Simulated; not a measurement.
C3H5AsBF, SMILES CC#CB(F)[AsH2], a single point in a Gaussian basis

Computed with an electronic-structure code, Python API.

`energy.py`:
```python
# -*- coding: utf-8 -*-
"""Electronic structure of the C3H5AsBF molecule."""

import sys
import warnings

import dft as az
import numpy as np


def main():
    warnings.simplefilter("ignore", az.DeckWarning)

    c3h5asbf = (
        az.Crystal.molecule()
        .atom("C", (-2.4071, -0.4531, 0.4943))
        .atom("C", (-1.0814, 0.0625, 0.1524))
        .atom("C", (0.011, 0.4867, -0.1292))
        .atom("B", (1.4018, 1.024, -0.4878))
        .atom("F", (1.6577, 2.4447, -0.4465))
        .atom("As", (2.8778, -0.259, -1.0686))
        .atom("H", (-2.3811, -1.5622, 0.5052))
        .atom("H", (-3.144, -0.1081, -0.2599))
        .atom("H", (-2.7018, -0.0803, 1.4967))
        .atom("H", (3.6589, -0.0474, 0.2693))
        .atom("H", (2.1082, -1.5078, -0.5258))
    )

    setup = (
        c3h5asbf.calculation()
        .basis(gaussian="def2-SVP")
        .functional("pbe")
        .forces()
    )
    print(setup.to_yaml())
    try:
        rep = setup.run().report
    except az.DftError as error:
        sys.exit(f"{type(error).__name__}: {error}")

    print(f"E = {rep['free_energy_ev']:.6f} eV = {rep['free_energy_ev'] / 27.211386246:.7f} Ha")
    print("converged:", rep["converged"], " doubts:", rep["published_state_doubts"] or "none")

    symbols = [site.symbol for site in c3h5asbf.cartesian_sites]
    forces = np.array(rep["forces_ev_ang"])
    print("largest force", round(float(np.linalg.norm(forces, axis=1).max()), 4), "eV/A, rms", round(float(np.sqrt((forces ** 2).mean())), 4))

    charges = rep["charge_distribution"]
    dipole = np.array(charges["dipole_moment_e_ang"]) * 4.803205
    print("dipole (D): {:.3f} {:.3f} {:.3f}, length {:.3f}".format(*dipole, np.linalg.norm(dipole)))
    print("atom  Mulliken   Lowdin")
    for symbol, m, l in zip(symbols, charges["mulliken_charges_e"], charges["lowdin_charges_e"]):
        print(f"{symbol:4s} {m:9.3f} {l:8.3f}")


if __name__ == "__main__":
    main()
```

Output of `python energy.py`:
```text
crystal:
  periodic: [false, false, false]
  atoms:
    - { symbol: C, position_ang: [-2.4071, -0.4531, 0.4943] }
    - { symbol: C, position_ang: [-1.0814, 0.0625, 0.1524] }
    - { symbol: C, position_ang: [0.011, 0.4867, -0.1292] }
    - { symbol: B, position_ang: [1.4018, 1.024, -0.4878] }
    - { symbol: F, position_ang: [1.6577, 2.4447, -0.4465] }
    - { symbol: As, position_ang: [2.8778, -0.259, -1.0686] }
    - { symbol: H, position_ang: [-2.3811, -1.5622, 0.5052] }
    - { symbol: H, position_ang: [-3.144, -0.1081, -0.2599] }
    - { symbol: H, position_ang: [-2.7018, -0.0803, 1.4967] }
    - { symbol: H, position_ang: [3.6589, -0.0474, 0.2693] }
    - { symbol: H, position_ang: [2.1082, -1.5078, -0.5258] }
basis:
  gaussian:
    orbitals: def2-SVP
hamiltonian:
  xc: pbe
output:
  forces: true

E = -67397.338026 eV = -2476.8064889 Ha
converged: True  doubts: none
largest force 3.6574 eV/A, rms 1.0947
dipole (D): -2.487 -1.802 0.892, length 3.198
atom  Mulliken   Lowdin
C        0.039    0.053
C        0.204   -0.035
C       -0.348   -0.070
B        0.024   -0.448
F       -0.136    0.165
As       0.014    0.215
H        0.068    0.033
H        0.073    0.040
H        0.073    0.039
H        0.001    0.012
H       -0.010   -0.005
```

Reading the output:
- These settings explore the input space; basis and method may be short of convergence.
- The geometry is a force-field or estimated start, not a minimum of this method, and the basis set is short of its limit.
- The Löwdin charges here are taken after orthogonalising the functions within each atom; they differ from plain Löwdin charges, and their signs can be unphysical.
- Hardware and time: 4.3 s on 1 thread of Arm Neoverse V2, with other jobs on the host, peak memory 0.23 GiB.

(A comment or docstring line of the script was reworded after the run, the code is as it ran; lines on the test bed's own set-up are left out of the output.)
